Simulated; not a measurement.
# A free layer of LaBrCl, part 3 of 4

Aim: for LaBrCl, strain the sheet in its plane.

DFT PBE+D3(BJ), scalar-relativistic, plane waves, PAW.

### Step 5. Biaxial strain: +4 %

The input, input.yaml:

```yaml
crystal:
  lattice:
    - [4.1504229472, 0.0, 0.0]
    - [-2.0752114736, 3.5943717088, 0.0]
    - [0.0, 0.0, 32.0]
  atoms:
    - { symbol: La, position: [0.0, 0.0, 0.5020780044] }
    - { symbol: Cl, position: [0.3333333333, 0.6666666667, 0.5569687556] }
    - { symbol: Br, position: [0.6666666667, 0.3333333333, 0.44095324] }
  periodic: [true, true, false]
basis:
  ecutwfc: 420
kpoints:
  mp_grid: { grid: [12, 12, 1] }
  band_path:
    path:
      - [0, 0, 0]
      - [0.5, 0, 0]
      - [0.3333333333333, 0.3333333333333, 0]
      - [0, 0, 0]
    npoints: 8
hamiltonian:
  xc: pbe
  dispersion: d3bj
scf:
  occupations: { method: gaussian, width: 0.1 }
output:
  forces: true
  stress: true
  eigenvalues: true
  write_density: true
  write_potential: true
  elf: true
  volumetric_format: npy
relax:
  adjacent_minimum: "off"
  f_tol: 0.01
  max_steps: 40
```

Launch:

```sh
> dft run input.yaml --threads 4 --pin off --max-ram 10240MiB --backend cpu --events-out ev --progress --plain --runs-dir out
```

Output:

```text
[... 67 lines left out ...]
SCF 4 converged in 5 iterations: F = -10119.013836 eV  dr2 = 2.78e-8
relax step   4: F+E_penalty+E_count = -10119.01383593 eV  Δ(F+E_penalty+E_count) = -5.073e-5 eV  max|allowed force component| = 8.048e-4 eV/Å  Δτ_max = 0.0032 Å  (5 SCF iters, accepted)
NSCF: frozen V_eff on 25 k-points
WARN: The output density's exchange-correlation potential varies sharply where the density is thin. Do not read a vacuum level from v_tot or v_xc, or from such a field of the output density. On a cell that repeats whose density bears no net charge and no dipole along the vacuum's axis use v_es (v_loc + v_h of the components); under efield.dipole_correction with no amplitude use v_es + v_field, which holds any external_charges[].barrier, or the levels of the report's work_function block, which leave it out; under a non-zero efield.amplitude the vacuum is tilted and has no level; on a cell that repeats and bears such a dipole with no correction it is tilted too, and efield.dipole_correction with no amplitude gives each side of its ramp a level where efield: is served; in a cell that repeats whose density bears a net charge (total_charge, or a fill off its count) it is curved and has none; of a slab under crystal.periodic whose density bears no net charge use v_es, which has a level on each side, short of where the two are joined; of another it falls or rises all the way out and has none; of a slab beside external_charges read slab_vacuum_level instead, which it has where they leave it neutral. The grid or the basis barely resolves most such structure, and the values can differ between equally converged runs; as a rule a tighter scf.convergence.dr2_threshold does not remove it. Where the density itself ripples (under the LDA too) a higher basis.ecutwfc lessens it. The files hold the spikes' plane waves up to the density's cutoff. Files: v_tot_of_output_density and the like, and their columns of v_z.tsv (output.write_potential); v_xc_of_output_density and the like, and their columns of v_comp_z.tsv (output.write_potential_components). Measured: with its Gaussian average of σ = 0.25 Å subtracted twice, the exchange-correlation potential is over 0.1 eV at 5 of the grid points where the equally averaged density (valence and model cores) is under 1e-3 e/Å³, and 0.158 eV at the most among them, at an averaged density of 9.2e-4 e/Å³. The input density's (outcome.potential() and, of a run that writes arrays, v_tot and v_xc) is over 0.1 eV, so measured, at 31 points of its own thin density, 0.157 eV at the most. See output.write_potential in the manual, Limitations
SCF converged after 5 iterations
Free energy (F): -10119.013836 eV
Harris-Foulkes:  -10119.013836 eV  (|F-HF|=5.86e-8)
Internal energy: -10118.997936 eV  (E = F + TS)
E sigma→0 (E₀):  -10119.005886 eV
Entropy (-TS):   -0.015899 eV (-5.300 meV/atom)
Fermi energy:    -3.712684 eV
--- Per-component energies (eV) ---
  E_band       = -394.764502
  E_kinetic    = 485.885320
  E_local      = -24869.247447  (includes V_loc(G=0)·N_el)
  E_nonlocal   = 195.526066
  E_hartree    = 12119.330895
  E_xc         = -510.394600
  E_vxc        = -372.414044  (∫ρ·V_xc dr)
  E_paw        = -8323.348819  (= ΣΔE_a)
  E_vpaw       = -73.166068  (= ΣTr[D̂ρ^β])
  E_aug_tail   = 0.000090  (compensation charges beyond the density's cutoff)
  E_ewald      = 10783.787211
  E_disp       = -0.536653  (pairwise vdW)
  E_smearing   = -0.015899  (= −TS)
  E_closure    = 0.000000  (closes the sum)
  Σ components = -10119.013836   (vs F -10119.013836, Δ=0.00e0)
--- Forces (eV/Å), atoms counted from 1 ---
  atom   1  La     0.00000000    -0.00000000     0.00018523
  atom   2  Cl     0.00000000     0.00000000    -0.00080869
  atom   3  Br    -0.00000000     0.00000000     0.00061175
  max |Σ_I F_I| component: 1.17e-5 eV/Å
--- 2D stress c σ (N/m, compression-positive) ---
       -1.166369       0.000000       0.000000
       -0.000000      -1.166369      -0.000000
        0.000000       0.000000       0.000000
  P = ½ c Tr σ = -1.1664 N/m
--- Band table (eV; the first three rows and the last of 19) ---
  k-point 0: bands = ["-37.5515", "-22.1355", "-21.0934", "-21.0934", "-20.6369", "-19.5301", "-9.6620", "-9.0921", "-9.0921", "-8.4867", "-7.9280", "-7.9280", "-3.1308", "-2.9880", "-2.7452", "-2.7452", "-2.7309"]
  k-point 1: bands = ["-37.5483", "-22.1063", "-21.2582", "-21.1022", "-20.4851", "-19.5673", "-9.6076", "-9.1734", "-9.0860", "-8.4439", "-8.0228", "-7.9495", "-3.2219", "-3.0519", "-2.8207", "-2.7745", "-2.7136"]
  k-point 2: bands = ["-37.5398", "-22.0284", "-21.5204", "-21.1260", "-20.2612", "-19.6634", "-9.4863", "-9.2955", "-9.0748", "-8.5082", "-8.1555", "-8.0008", "-3.4676", "-3.0889", "-2.8843", "-2.7921", "-2.7071"]
  k-point 18: bands = ["-37.4985", "-22.0253", "-21.7836", "-21.2844", "-20.0690", "-19.8152", "-9.4867", "-9.2977", "-9.1083", "-8.8509", "-8.4317", "-8.3902", "-3.2809", "-3.1831", "-3.0711", "-2.7471", "-2.7269"]
--- Relaxed structure (4 steps of the walk, 4 accepted, 0 SCFs on fresh bases) ---
  F+E_penalty+E_count = -10119.01383593 eV   max|allowed force component| = 8.048e-4 eV/Å
  cell:  # Å, volume = 477.3812 Å³
    - [4.150422947243255, 0.0, 0.0]
    - [-2.0752114736216276, 3.59437170876254, 0.0]
    - [0.0, 0.0, 32.0]
  atoms:
    - { symbol: La, position: [7.322276694464285e-35, 1.309777934616388e-34, 0.5021979598244042] }
    - { symbol: Cl, position: [0.3333333333333333, 0.6666666666666666, 0.5543149863859855] }
    - { symbol: Br, position: [0.6666666666666666, 0.3333333333333333, 0.44348705378961045] }
```

Wall time 24 s (4 threads of Arm Neoverse V1, shared host); peak memory 0.77 GiB.

Over 4 steps the energy fell by 0.033 eV, and no atom moved more than 0.08 Å.

From the log: work function 3.69 eV (top face), 3.74 eV (bottom face).

Plane-averaged electrostatic potential energy of an electron across the slab, counted from the Fermi level:

z (Å), V (eV) and a bar:
```
     8.30       3.74 ##############################
     8.59       3.74 ##############################
     8.89       3.74 ##############################
     9.19       3.74 ##############################
     9.48       3.74 ##############################
     9.78       3.74 ##############################
    10.07       3.74 ##############################
    10.37       3.73 ##############################
    10.67       3.73 ##############################
    11.26       3.73 ##############################
    11.56       3.73 ##############################
    11.85       3.71 ##############################
    12.15       3.68 ##############################
    12.44       3.59 ##############################
    12.74       3.36 #############################
    13.04       2.78 ############################
    13.33       1.30 #########################
    13.63      -2.80 ################
    13.93      -7.00 ########
    14.22      -8.67 ####
    14.52      -7.62 ######
    14.81      -4.75 ############
    15.11      -3.93 ##############
    15.41      -7.12 #######
    15.70     -10.08 #
    16.30     -10.64 
    16.59      -8.88 ####
    16.89      -5.63 ##########
    17.19      -4.94 ############
    17.48      -5.80 ##########
    17.78      -5.60 ###########
    18.07      -3.57 ###############
    18.37      -0.22 ######################
    18.67       2.29 ###########################
    18.96       3.18 #############################
    19.26       3.50 ##############################
    19.56       3.62 ##############################
    19.85       3.66 ##############################
    20.15       3.68 ##############################
    20.44       3.69 ##############################
    20.74       3.69 ##############################
    21.33       3.69 ##############################
    21.63       3.69 ##############################
    21.93       3.69 ##############################
    22.22       3.69 ##############################
    22.52       3.69 ##############################
    22.81       3.69 ##############################
    23.11       3.69 ##############################
    23.41       3.69 ##############################
    23.70       3.69 ##############################
```

From bands.tsv, the levels nearest the Fermi level at the path's corners, in eV from the Fermi level:

| point | band 9 | band 10 | band 11 | band 12 | band 13 | band 14 | band 15 | band 16 |
| --- | --- | --- | --- | --- | --- | --- | --- | --- |
| Γ | -5.38 | -4.77 | -4.21 | -4.21 | 0.58 | 0.72 | 0.97 | 0.97 |
| M | -5.40 | -5.11 | -4.63 | -4.40 | -0.44 | 0.74 | 0.80 | 0.95 |
| K | -5.40 | -5.14 | -4.72 | -4.68 | 0.43 | 0.53 | 0.64 | 0.97 |
| Γ | -5.38 | -4.77 | -4.21 | -4.21 | 0.58 | 0.72 | 0.97 | 0.97 |

Density in a lattice plane of the grid's cell (edges 4.15 and 32.00 Å, at 0.000 of the third edge), which holds La.

Ten even steps from '0' (0.00 e/Å³) to '9' (1.53 e/Å³):
```
000000
000000
000000
000000
000000
000000
000000
000000
000100
991019
001110
000000
000000
000000
000000
000000
000000
000000
000000
000000
```
Columns run along the first of these edges and rows up along the second, over one cell in 6 and 20 even steps from the bottom left corner. Atoms in the plane (fractional): La at (0.00, 0.50).

ELF in the same plane.

Ten even steps from '0' (0.00) to '9' (0.79):
```
000000
000000
000000
000000
000000
000000
000000
001210
105850
092029
017971
002420
000000
000000
000000
000000
000000
000000
000000
000000
```
Columns run along the first of these edges and rows up along the second, over one cell in 6 and 20 even steps from the bottom left corner. Atoms in the plane (fractional): La at (0.00, 0.50).

Both are smooth fields of the valence electrons: close to the nuclei they are not physical.

Maxima of ELF outside the ion cores: 0.90 in the shell around Br, 0.9 Å from Br; 0.89 in the shell around Cl, 0.9 Å from Cl.

### Step 6. -4 % Biaxial strain

input.yaml, as its differences from that of step 5:

```diff
@@ -2,4 +2,4 @@
   lattice:
-    - [4.1504229472, 0.0, 0.0]
-    - [-2.0752114736, 3.5943717088, 0.0]
+    - [3.8311596436, 0.0, 0.0]
+    - [-1.9155798218, 3.3178815773, 0.0]
     - [0.0, 0.0, 32.0]
```

Launch:

```sh
> dft run input.yaml --threads 4 --pin off --max-ram 10240MiB --backend cpu --events-out ev --progress --plain --runs-dir out
```

Output, shortened:

```text
[...]
relax step   5: F+E_penalty+E_count = -10119.00702474 eV  Δ(F+E_penalty+E_count) = -2.240e-8 eV  max|allowed force component| = 8.579e-3 eV/Å  Δτ_max = 0.0000 Å  (2 SCF iters, accepted)
NSCF: frozen V_eff on 25 k-points
WARN: The input density's exchange-correlation potential varies sharply where the density is thin. Do not read a vacuum level from v_tot or v_xc, or from such a field of the output density. On a cell that repeats whose density bears no net charge and no dipole along the vacuum's axis use [...]
SCF converged after 2 iterations
[...]
--- Relaxed structure (5 steps of the walk, 5 accepted, 0 SCFs on fresh bases) ---
  F+E_penalty+E_count = -10119.00702474 eV   max|allowed force component| = 8.579e-3 eV/Å
  cell:  # Å, volume = 406.7627 Å³
    - [3.8311596435934554, 0.0, 0.0]
    - [-1.9155798217967277, 3.317881577305668, 0.0]
    - [0.0, 0.0, 32.0]
  atoms:
    - { symbol: La, position: [-4.7260533172823735e-20, 1.128691212600188e-34, 0.5020015574932988] }
    - { symbol: Cl, position: [0.3333333333333333, 0.6666666666666666, 0.5594668885480903] }
    - { symbol: Br, position: [0.6666666666666666, 0.3333333333333333, 0.438531553958611] }
```

It took 24 s on 4 threads of Arm Neoverse V1, shared host; peak memory 0.69 GiB.

Over 5 steps the energy fell by 0.042 eV, and no atom moved more than 0.08 Å.

Read from this run: work function 4.41 eV (top face), 4.28 eV (bottom face).

bands.tsv at the labelled points (eV, zero at the Fermi level; the bands nearest the Fermi level):

```
point  band 9  band 10  band 11  band 12  band 13  band 14  band 15  band 16
    Γ   -4.46    -4.37    -3.26    -3.26     0.14     1.03     1.52     1.52
    M   -4.81    -4.68    -4.04    -3.61    -0.65     1.27     1.31     1.40
    K   -5.13    -4.57    -4.20    -4.18     0.79     0.86     1.11     1.56
    Γ   -4.46    -4.37    -3.26    -3.26     0.14     1.03     1.52     1.52
```

Density in a lattice plane of the grid's cell (edges 3.83 and 32.00 Å, at 0.000 of the third edge), which holds La.

Values in e/Å³, 12 rows by 6 columns:
```
0.00 0.00 0.00 0.00 0.00 0.00
0.00 0.00 0.00 0.00 0.00 0.00
0.00 0.00 0.00 0.00 0.00 0.00
0.00 0.00 0.00 0.00 0.00 0.00
0.01 0.02 0.07 0.13 0.07 0.02
1.36 1.61 0.30 0.08 0.30 1.61
0.02 0.04 0.11 0.19 0.11 0.04
0.00 0.00 0.00 0.00 0.00 0.00
0.00 0.00 0.00 0.00 0.00 0.00
0.00 0.00 0.00 0.00 0.00 0.00
0.00 0.00 0.00 0.00 0.00 0.00
0.00 0.00 0.00 0.00 0.00 0.00
```
Columns run along the first of these edges and rows up along the second, over one cell in 6 and 12 even steps from the bottom left corner. Atoms in the plane (fractional): La at (1.00, 0.50).

ELF in the same plane.

Ten even steps from '0' (0.00) to '9' (0.79):
```
000000
000000
000000
000000
000000
000000
000000
002420
006960
094049
018981
003630
000000
000000
000000
000000
000000
000000
000000
000000
```
Columns run along the first of these edges and rows up along the second, over one cell in 6 and 20 even steps from the bottom left corner. Atoms in the plane (fractional): La at (1.00, 0.50).

Both are smooth fields of the valence electrons: close to the nuclei they are not physical.

Outside the cores ELF peaks at 0.90 in the shell around Br, 0.9 Å from Br; 0.89 in the shell around Cl, 0.8 Å from Cl.

[end of part 3 of 4]
